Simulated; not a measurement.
# RbLi2: which structure is lowest, part 3 of 4

2 trial structures of RbLi2 are relaxed, then compared.

DFT PBE, scalar-relativistic, plane waves, PAW.

## 7. Rough relaxation on the coarse mesh (candidate B)

input.yaml

```yaml
crystal:
  lattice:
    - [-1.8582303021, 1.8582303021, 4.5584712099]
    - [1.8582303021, -1.8582303021, 4.5584712099]
    - [1.8582303021, 1.8582303021, -4.5584712099]
  atoms:
    - { symbol: Rb, position: [0.0, 0.0, 0.0] }
    - { symbol: Li, position: [0.665, 0.665, 0.0] }
    - { symbol: Li, position: [0.335, 0.335, 0.0] }
basis:
  ecutwfc: 420
kpoints:
  mp_grid: { grid: [6, 6, 6] }
hamiltonian:
  xc: pbe
scf:
  occupations: { method: gaussian, width: 0.1 }
  lower_state_search: "off"
output:
  forces: true
  stress: true
  eigenvalues: true
relax:
  adjacent_minimum: "off"
  f_tol: 0.04
  max_steps: 70
  cell: { stress_tol: 0.4 }
```

Started as:

```
$ dft run input.yaml --threads 1 --pin off --max-ram 2560MiB --backend cpu --events-out ev --progress --plain --runs-dir out
```

Log:

```text
Warning: RAYON_NUM_THREADS=1 ignored (pool sized by the plan → 1); use --threads N
basis.fft_grid_basis auto: the FFT boxes are laid along the combinations [[1, 0, 1], [0, 1, 1], [0, 0, 1]] of the cell's own vectors, 3.716, 3.716 and 5.262 Å long. The dense box has 25×25×36 points. Along the cell's own vectors, as sized, it would have 36×36×36, 2.07 times as many. Of the 16 symmetry operations that the crystal satisfies within crystal.symmetry.tolerance (time reversal apart; of a slab, those that keep its plane) the dense box along the cell's own vectors carries 16, and the one as laid loses 12 of those. basis.fft_grid_basis: typed keeps the cell's own vectors: state it where this run's energies or levels are differenced outside the engine with another run's, or held beside a run that keeps those vectors.
Engine: dft, aarch64-unknown-linux-gnu
Pseudopotentials: kind: paw
Pseudopotential: Rb, paw, valence charge 9, recommended cutoff 420 eV (normal), Rb.paw
Pseudopotential: Li, paw, valence charge 3, recommended cutoff 420 eV (normal), Li.paw
Functional definition: PBE
  parameter kappa = 0.804
  parameter beta = 0.06672455060314922
  exchange = pbe_x(kappa = kappa, mu = beta*pi^2/3)
  correlation = pbe_c(beta = beta)
Crystal: 3 atoms, lattice volume = 62.962 Å³
Basis set: ecut = 420 eV, 1259 PW (Γ), FFT grids on a1+a3, a2+a3, a3, exchange–correlation on 50×50×72 points (8 copies of the dense FFT grid, shifted against one another)
Bands: 12, of which v1, the nominal top of the filled ones, is band 8 counted from 1 (7 counted from 0)
Symmetry: 16 space group operations
Space group: I4/mmm (ITA 139), of the structure as read, at distance tolerance 4.0e-5 Å
k-points: 30 of 216
Non-local potential: Rb, projectors of the file, l = 0: 3, l = 1: 2, l = 2: 2
Non-local potential: Li, projectors of the file, l = 0: 3, l = 1: 2, l = 2: 1
PAW form: soft (Blöchl's): semilocal exchange-correlation on the pseudo side does not see the compensation charge
PAW one-centre angular grid: Rb, 110 points (default); XC on 64 Gauss nodes
PAW one-centre angular grid: Li, 110 points (default); XC on 64 Gauss nodes
Initial density: superposition of atomic densities (neutral atoms: chi_scale 0, normalization atom), corrected by the library's trained network
Initial wavefunctions: pseudopotential atomic-orbital guess
Functional: x = pbe(κ = 0.804, μ = 0.2195149727645171), c = pbe(β = 0.06672455060314922)
SCF iter   1: F=—  HF=-3674.421012 eV  |F-HF|=—  |Δ(HF+E_count)|=         —  Δρ=5.65e-3  dr2=8.36e-2  ethr=1.77e-3  ⟨swp⟩=6.2  Hψ=2441  notcnv=0
preconditioner: auto → Kerker (q_TF=auto, 2.148 Å⁻¹)  [metal: Δε(μ)=0.049 eV  Ē_g=11.322 eV  σ=0.100 eV  W_gap=0.26  n_scr=10 (ndim 8)  ℏωp=14.0 eV  f_vac=0.000  D(μ)=1.99/eV (n_scr^D=10)]
SCF iter   2: F=—  HF=-3674.408266 eV  |F-HF|=—  |Δ(HF+E_count)|=   1.27e-2  Δρ=3.09e-3  dr2=2.62e-2  ethr=5.57e-4  ⟨swp⟩=1.0  Hψ=600  notcnv=0
SCF iter   3: F=—  HF=-3674.402379 eV  |F-HF|=—  |Δ(HF+E_count)|=   5.89e-3  Δρ=5.30e-4  dr2=3.66e-4  ethr=1.74e-4  ⟨swp⟩=1.4  Hψ=369  notcnv=0
SCF iter   4: F=—  HF=-3674.402348 eV  |F-HF|=—  |Δ(HF+E_count)|=   3.04e-5  Δρ=2.21e-4  dr2=5.69e-5  ethr=2.44e-6  ⟨swp⟩=2.6  Hψ=506  notcnv=0
SCF iter   5: F=—  HF=-3674.402358 eV  |F-HF|=—  |Δ(HF+E_count)|=   1.01e-5  Δρ=7.50e-5  dr2=4.80e-6  ethr=3.80e-7  ⟨swp⟩=2.1  Hψ=422  notcnv=0
SCF iter   6: F=—  HF=-3674.402357 eV  |F-HF|=—  |Δ(HF+E_count)|=   1.48e-6  Δρ=2.43e-5  dr2=7.36e-7  ethr=3.20e-8  ⟨swp⟩=2.1  Hψ=490  notcnv=0
SCF iter   7: F=-3674.402357 eV  HF=-3674.402357 eV  |F-HF|=2.04e-8  |Δ(HF+E_count)|=   2.31e-7  Δρ=6.24e-6  dr2=5.11e-8  ethr=6.67e-10  ⟨swp⟩=4.2  Hψ=1662  notcnv=0
SCF 1 converged in 7 iterations: F = -3674.402357 eV  dr2 = 5.11e-8
relax step   1: F+E_penalty+E_count = -3674.40235669 eV  Δ(F+E_penalty+E_count) = +0.000e0 eV  max|allowed force component| = 6.928e-1 eV/Å  Δτ_max = 0.0000 Å  P = +12.088 GPa  Ω = 62.962 Å³  (7 SCF iters, dr2 threshold 1.00e-7 eV, accepted)
Crystal: 3 atoms, lattice volume = 70.860 Å³
Basis set: ecut = 420 eV, 1379 PW (Γ), FFT grids on a1+a3, a2+a3, a3, exchange–correlation on 50×50×72 points (8 copies of the dense FFT grid, shifted against one another)
Initial density: handed on by an earlier stage of this run
Initial wavefunctions: those handed on with the density
iter 1 solved again at ethr=2.05e-4 eV; its pass at ethr=3.10e-3 eV (dr2=3.07e-2 eV) is discarded
SCF iter   1: F=—  HF=-3675.038956 eV  |F-HF|=—  |Δ(HF+E_count)|=         —  Δρ=4.53e-3  dr2=3.11e-2  ethr=2.05e-4  ⟨swp⟩=1.0  Hψ=2808  notcnv=0
preconditioner: auto → Kerker (q_TF=auto, 2.106 Å⁻¹)  [metal: Δε(μ)=0.093 eV  Ē_g=11.304 eV  σ=0.100 eV  W_gap=0.47  n_scr=10 (ndim 8)  ℏωp=13.2 eV  f_vac=0.000  D(μ)=1.42/eV (n_scr^D=10)]
SCF iter   2: F=—  HF=-3675.032294 eV  |F-HF|=—  |Δ(HF+E_count)|=   6.66e-3  Δρ=2.81e-3  dr2=1.30e-2  ethr=2.05e-4  ⟨swp⟩=1.0  Hψ=360  notcnv=0
SCF iter   3: F=—  HF=-3675.028385 eV  |F-HF|=—  |Δ(HF+E_count)|=   3.91e-3  Δρ=7.79e-4  dr2=4.63e-4  ethr=8.70e-5  ⟨swp⟩=2.3  Hψ=492  notcnv=0
SCF iter   4: F=—  HF=-3675.028327 eV  |F-HF|=—  |Δ(HF+E_count)|=   5.79e-5  Δρ=2.13e-4  dr2=3.38e-5  ethr=3.09e-6  ⟨swp⟩=2.5  Hψ=526  notcnv=0
SCF iter   5: F=—  HF=-3675.028316 eV  |F-HF|=—  |Δ(HF+E_count)|=   1.10e-5  Δρ=4.75e-5  dr2=2.84e-6  ethr=2.25e-7  ⟨swp⟩=2.1  Hψ=574  notcnv=0
SCF iter   6: F=-3675.028316 eV  HF=-3675.028316 eV  |F-HF|=7.99e-8  |Δ(HF+E_count)|=   2.51e-7  Δρ=1.36e-5  dr2=2.46e-7  ethr=2.00e-9  ⟨swp⟩=7.1  Hψ=1934  notcnv=0
SCF 2 converged in 6 iterations: F = -3675.028316 eV  dr2 = 2.46e-7
relax step   2: F+E_penalty+E_count = -3675.02831558 eV  Δ(F+E_penalty+E_count) = -6.260e-1 eV  max|allowed force component| = 4.821e-1 eV/Å  Δτ_max = 0.0937 Å  P = +8.465 GPa  Ω = 70.860 Å³  energy of the carried Pulay correction = -1.151e-4 eV  (6 SCF iters, dr2 threshold 3.00e-7 eV, accepted)
Crystal: 3 atoms, lattice volume = 78.802 Å³
Basis set: ecut = 420 eV, 1533 PW (Γ), FFT grids on a1+a3, a2+a3, a3, exchange–correlation on 50×50×72 points (8 copies of the dense FFT grid, shifted against one another)
iter 1 solved again at ethr=8.11e-5 eV; its pass at ethr=3.10e-3 eV (dr2=1.22e-2 eV) is discarded
SCF iter   1: F=—  HF=-3675.465761 eV  |F-HF|=—  |Δ(HF+E_count)|=         —  Δρ=2.55e-3  dr2=1.25e-2  ethr=8.11e-5  ⟨swp⟩=2.0  Hψ=3047  notcnv=0
preconditioner: auto → Kerker (q_TF=auto, 2.069 Å⁻¹)  [metal: Δε(μ)=0.073 eV  Ē_g=3.502 eV  σ=0.100 eV  W_gap=0.38  n_scr=10 (ndim 8)  ℏωp=7.2 eV  f_vac=0.000  D(μ)=1.52/eV (n_scr^D=10)]
SCF iter   2: F=—  HF=-3675.462725 eV  |F-HF|=—  |Δ(HF+E_count)|=   3.04e-3  Δρ=1.61e-3  dr2=5.70e-3  ethr=8.11e-5  ⟨swp⟩=1.0  Hψ=360  notcnv=0
SCF iter   3: F=—  HF=-3675.460616 eV  |F-HF|=—  |Δ(HF+E_count)|=   2.11e-3  Δρ=5.60e-4  dr2=3.95e-4  ethr=3.80e-5  ⟨swp⟩=2.2  Hψ=497  notcnv=0
SCF iter   4: F=—  HF=-3675.460539 eV  |F-HF|=—  |Δ(HF+E_count)|=   7.65e-5  Δρ=1.09e-4  dr2=1.24e-5  ethr=2.63e-6  ⟨swp⟩=2.0  Hψ=477  notcnv=0
SCF iter   5: F=—  HF=-3675.460515 eV  |F-HF|=—  |Δ(HF+E_count)|=   2.45e-5  Δρ=2.77e-5  dr2=1.11e-6  ethr=8.25e-8  ⟨swp⟩=2.2  Hψ=504  notcnv=0
SCF iter   6: F=-3675.460515 eV  HF=-3675.460514 eV  |F-HF|=8.38e-9  |Δ(HF+E_count)|=   1.53e-7  Δρ=5.77e-6  dr2=3.00e-8  ethr=2.00e-9  ⟨swp⟩=7.0  Hψ=2044  notcnv=0
SCF 3 converged in 6 iterations: F = -3675.460515 eV  dr2 = 3.00e-8
relax step   3: F+E_penalty+E_count = -3675.46051450 eV  Δ(F+E_penalty+E_count) = -4.322e-1 eV  max|allowed force component| = 3.255e-1 eV/Å  Δτ_max = 0.0813 Å  P = +5.693 GPa  Ω = 78.802 Å³  energy of the carried Pulay correction = -2.181e-4 eV  (6 SCF iters, dr2 threshold 3.00e-7 eV, accepted)
[... from here on, the SCF cycles and remarks between the steps are left out ...]
relax step   4: F+E_penalty+E_count = -3675.74613805 eV  Δ(F+E_penalty+E_count) = -2.856e-1 eV  max|allowed force component| = 2.175e-1 eV/Å  Δτ_max = 0.0716 Å  P = +3.861 GPa  Ω = 86.314 Å³  energy of the carried Pulay correction = -3.055e-4 eV  (6 SCF iters, dr2 threshold 3.00e-7 eV, accepted)
relax step   5: F+E_penalty+E_count = -3675.93452758 eV  Δ(F+E_penalty+E_count) = -1.884e-1 eV  max|allowed force component| = 1.478e-1 eV/Å  Δτ_max = 0.0599 Å  P = +2.608 GPa  Ω = 93.007 Å³  energy of the carried Pulay correction = -3.765e-4 eV  (6 SCF iters, dr2 threshold 3.00e-7 eV, accepted)
relax step   6: F+E_penalty+E_count = -3676.06206527 eV  Δ(F+E_penalty+E_count) = -1.275e-1 eV  max|allowed force component| = 9.181e-2 eV/Å  Δτ_max = 0.0533 Å  P = +1.692 GPa  Ω = 99.009 Å³  energy of the carried Pulay correction = -4.353e-4 eV  (6 SCF iters, dr2 threshold 3.00e-7 eV, accepted)
relax step   7: F+E_penalty+E_count = -3676.14644822 eV  Δ(F+E_penalty+E_count) = -8.438e-2 eV  max|allowed force component| = 5.387e-2 eV/Å  Δτ_max = 0.0444 Å  P = +1.007 GPa  Ω = 104.322 Å³  energy of the carried Pulay correction = -4.840e-4 eV  (6 SCF iters, dr2 threshold 3.00e-7 eV, accepted)
relax step   8: F+E_penalty+E_count = -3676.19621942 eV  Δ(F+E_penalty+E_count) = -4.977e-2 eV  max|allowed force component| = 2.267e-2 eV/Å  Δτ_max = 0.0475 Å  P = +0.774 GPa  Ω = 105.556 Å³  energy of the carried Pulay correction = -4.949e-4 eV  (4 SCF iters, dr2 threshold 3.00e-7 eV, accepted)
relax step   9: F+E_penalty+E_count = -3676.22333564 eV  Δ(F+E_penalty+E_count) = -2.712e-2 eV  max|allowed force component| = 5.093e-3 eV/Å  Δτ_max = 0.0257 Å  P = +0.173 GPa  Ω = 110.707 Å³  energy of the carried Pulay correction = -5.388e-4 eV  (5 SCF iters, dr2 threshold 3.00e-7 eV, accepted)
relax step  10: F+E_penalty+E_count = -3676.22507833 eV  Δ(F+E_penalty+E_count) = -1.743e-3 eV  max|allowed force component| = 1.729e-3 eV/Å  Δτ_max = 0.0065 Å  P = +0.005 GPa  Ω = 112.172 Å³  energy of the carried Pulay correction = -5.508e-4 eV  (4 SCF iters, dr2 threshold 3.00e-7 eV, accepted)
relax step  11: F+E_penalty+E_count = -3676.27181619 eV  Δ(F+E_penalty+E_count) = -4.674e-2 eV  max|allowed force component| = 2.002e-3 eV/Å  Δτ_max = 0.0000 Å  P = +0.454 GPa  Ω = 112.172 Å³  stress off target by 1.01e0 GPa  SCF on the basis re-selected at this cell (its energy is not comparable with the rows above)  (6 SCF iters)
relax step  12: F+E_penalty+E_count = -3676.28680544 eV  Δ(F+E_penalty+E_count) = -1.499e-2 eV  max|allowed force component| = 8.741e-4 eV/Å  Δτ_max = 0.0099 Å  P = +0.174 GPa  Ω = 116.201 Å³  energy of the carried Pulay correction = -1.964e-5 eV  (5 SCF iters, dr2 threshold 3.00e-7 eV, accepted)
relax step  13: F+E_penalty+E_count = -3676.29034286 eV  Δ(F+E_penalty+E_count) = -3.537e-3 eV  max|allowed force component| = 1.574e-3 eV/Å  Δτ_max = 0.0059 Å  P = -0.008 GPa  Ω = 119.336 Å³  energy of the carried Pulay correction = -3.984e-5 eV  (5 SCF iters, dr2 threshold 3.00e-7 eV, accepted)
Basis set: ecut = 420 eV, 2315 PW (Γ), FFT grids on a1+a3, a2+a3, a3, exchange–correlation on 60×60×100 points (8 copies of the dense FFT grid, shifted against one another)
iter 1 solved again at ethr=1.69e-7 eV; its pass at ethr=3.10e-3 eV (dr2=2.54e-5 eV) is discarded
SCF iter   1: F=—  HF=-3676.290115 eV  |F-HF|=—  |Δ(HF+E_count)|=         —  Δρ=1.14e-4  dr2=9.02e-7  ethr=1.69e-7  ⟨swp⟩=3.3  Hψ=3572  notcnv=0
preconditioner: auto → Kerker (q_TF=auto, 1.931 Å⁻¹)  [metal: Δε(μ)=0.045 eV  Ē_g=3.155 eV  σ=0.100 eV  W_gap=0.25  n_scr=12 (ndim 8)  ℏωp=5.9 eV  f_vac=0.000  D(μ)=2.06/eV (n_scr^D=10)]
SCF iter   2: F=—  HF=-3676.290307 eV  |F-HF|=—  |Δ(HF+E_count)|=   1.92e-4  Δρ=5.76e-5  dr2=2.83e-7  ethr=6.01e-9  ⟨swp⟩=2.1  Hψ=584  notcnv=0
SCF iter   3: F=—  HF=-3676.290375 eV  |F-HF|=—  |Δ(HF+E_count)|=   6.77e-5  Δρ=3.14e-6  dr2=2.78e-8  ethr=1.89e-9  ⟨swp⟩=2.0  Hψ=582  notcnv=0
SCF iter   4: F=—  HF=-3676.290375 eV  |F-HF|=—  |Δ(HF+E_count)|=   6.41e-8  Δρ=2.16e-6  dr2=5.57e-9  ethr=1.85e-10  ⟨swp⟩=1.9  Hψ=405  notcnv=0
SCF iter   5: F=-3676.290375 eV  HF=-3676.290375 eV  |F-HF|=3.62e-10  |Δ(HF+E_count)|=   6.68e-8  Δρ=3.24e-7  dr2=4.56e-10  ethr=1.28e-11  ⟨swp⟩=4.6  Hψ=1285  notcnv=0
SCF 14 converged in 5 iterations: F = -3676.290375 eV  dr2 = 4.56e-10
relax step  14: F+E_penalty+E_count = -3676.29037482 eV  Δ(F+E_penalty+E_count) = -3.196e-5 eV  max|allowed force component| = 1.579e-3 eV/Å  Δτ_max = 0.0000 Å  P = -0.008 GPa  Ω = 119.336 Å³  stress off target by 1.87e-2 GPa  SCF on the basis re-selected at this cell (its energy is not comparable with the rows above)  (5 SCF iters)
basis re-selected at this cell: Δ(F+E_penalty+E_count) = -3.196e-5 eV, ΔP = -0.000 GPa vs the last step (what re-selecting the basis moved, of the pressure what is left beyond the Pulay correction that the steps carried, after the strain that the cell walked since its last selection, with what the two solves' SCF thresholds leave and, on support functions, any second-order correction that the steps lacked; it is no measure of the basis error at this ecutwfc). The dense FFT grid was sized anew with the basis: this SCF ran on 30×30×50 points, the steps before it on 30×30×48, so part of this shift can come from that change (see relax.cell in the input reference). This SCF's stress stands 1.87e-2 GPa from its target on what of the cell is left free (relax.cell.stress_tol is 4.00e-1 GPa) and its largest allowed force component is 1.58e-3 eV/Å (relax.f_tol is 4.00e-2 eV/Å): within both
SCF converged after 5 iterations
Free energy (F): -3676.290375 eV
Harris-Foulkes:  -3676.290375 eV  (|F-HF|=3.62e-10)
Internal energy: -3676.280077 eV  (E = F + TS)
E sigma→0 (E₀):  -3676.285226 eV
Entropy (-TS):   -0.010298 eV (-3.433 meV/atom)
Fermi energy:    1.890845 eV
--- Per-component energies (eV) ---
  E_band       = -295.183791
  E_kinetic    = 232.712316
  E_local      = -936.877067  (includes V_loc(G=0)·N_el)
  E_nonlocal   = 107.028921
  E_hartree    = 262.455894
  E_xc         = -149.127588
  E_vxc        = -160.746227  (∫ρ·V_xc dr)
  E_paw        = -2659.999818  (= ΣΔE_a)
  E_vpaw       = -62.213490  (= ΣTr[D̂ρ^β])
  E_aug_tail   = 0.000023  (compensation charges beyond the density's cutoff)
  E_ewald      = -532.472760
  E_smearing   = -0.010298  (= −TS)
  E_closure    = 0.000000  (closes the sum)
  Σ components = -3676.290375   (vs F -3676.290375, Δ=0.00e0)
--- Forces (eV/Å), atoms counted from 1 ---
  atom   1  Rb    -0.00000000    -0.00000000     0.00000000
  atom   2  Li     0.00000000     0.00000000    -0.00157891
  atom   3  Li     0.00000000    -0.00000000     0.00157891
  max |Σ_I F_I| component: 3.79e-19 eV/Å
--- Stress (GPa, compression-positive) ---
       -0.018694       0.000000       0.000000
        0.000000      -0.018694       0.000000
        0.000000       0.000000       0.013244
  P = ⅓ Tr σ = -0.0080 GPa (-0.080 kbar)
--- Band table (eV; the first three rows and the last of 30) ---
  k-point 0: bands = ["-45.2462", "-45.2357", "-26.5421", "-10.6102", "-10.5486", "-10.5486", "-0.8168", "2.2700", "2.3308", "4.9309", "5.3213", "5.3213"]
  k-point 1: bands = ["-45.2448", "-45.2370", "-26.5345", "-10.6190", "-10.6106", "-10.5921", "-0.3586", "2.5308", "2.8534", "3.8940", "4.9400", "5.0675"]
  k-point 2: bands = ["-45.2421", "-45.2395", "-26.5196", "-10.7398", "-10.7316", "-10.5570", "0.8712", "2.5848", "3.2908", "3.3884", "4.5186", "5.2774"]
  k-point 29: bands = ["-45.2462", "-45.2357", "-26.5421", "-10.6123", "-10.5487", "-10.5487", "-0.1278", "0.2873", "4.3476", "4.8103", "5.6093", "5.6093"]
--- Relaxed structure (12 steps of the walk, 12 accepted, 2 SCFs on fresh bases) ---
  F+E_penalty+E_count = -3676.29037482 eV   max|allowed force component| = 1.579e-3 eV/Å   (the final SCF, on the basis selected at the relaxed cell)
  cell:  # Å, volume = 119.3356 Å³
    - [-2.100675069578843, 2.100675069578843, 6.760711490849411]
    - [2.100675069578843, -2.100675069578843, 6.760711490849411]
    - [2.100675069578843, 2.100675069578843, -6.760711490849411]
  atoms:
    - { symbol: Rb, position: [2.937572531679174e-36, 4.794410624926483e-35, 2.9756943582391716e-35] }
    - { symbol: Li, position: [0.7198287081182124, 0.7198287081182124, -1.35096110598413e-35] }
    - { symbol: Li, position: [0.28017129188178747, 0.28017129188178747, -1.2690865387486483e-36] }
```

It took 30 s on 1 thread of Arm Neoverse V1, shared host; peak memory 0.33 GiB.

Relaxation path:

```
step  E - E(step 1) (eV/cell)  largest force component (eV/Å)  pressure (GPa)  volume (Å³)
   1                   0.0000                          0.6928           12.09        62.96
   2                  -0.6260                          0.4821            8.46        70.86
   3                  -1.0582                          0.3255            5.69        78.80
   4                  -1.3438                          0.2175            3.86        86.31
   5                  -1.5322                          0.1478            2.61        93.01
   6                  -1.6597                          0.0918            1.69        99.01
   7                  -1.7441                          0.0539            1.01       104.32
   8                  -1.7939                          0.0227            0.77       105.56
   9                  -1.8210                          0.0051            0.17       110.71
  10                  -1.8227                          0.0017            0.00       112.17
  11                  -1.8695                          0.0020            0.45       112.17
  12                  -1.8844                          0.0009            0.17       116.20
  13                  -1.8880                          0.0016           -0.01       119.34
  14                  -1.8880                          0.0016           -0.01       119.34
```

Step 1 is the start. Steps 11, 14 each repeat the geometry before them on a plane-wave basis chosen anew, so the energy can jump there without any move.

Lengths and angles in the start's conventional setting:

|  | before | after | change |
| --- | --- | --- | --- |
| a (Å) | 3.716 | 4.201 | +13.0 % |
| b (Å) | 3.716 | 4.201 | +13.0 % |
| c (Å) | 9.117 | 13.521 | +48.3 % |
| volume (Å³/atom) | 20.99 | 39.78 | +89.5 % |
| shortest distance (Å) | 3.009 | 3.081 | +2.4 % |
| space group (0.01 Å) | I4/mmm | I4/mmm | same |

The run keeps the 16 symmetry operations of the start, so it could not have lowered the symmetry.

(Part 3 of 4 ends here.)
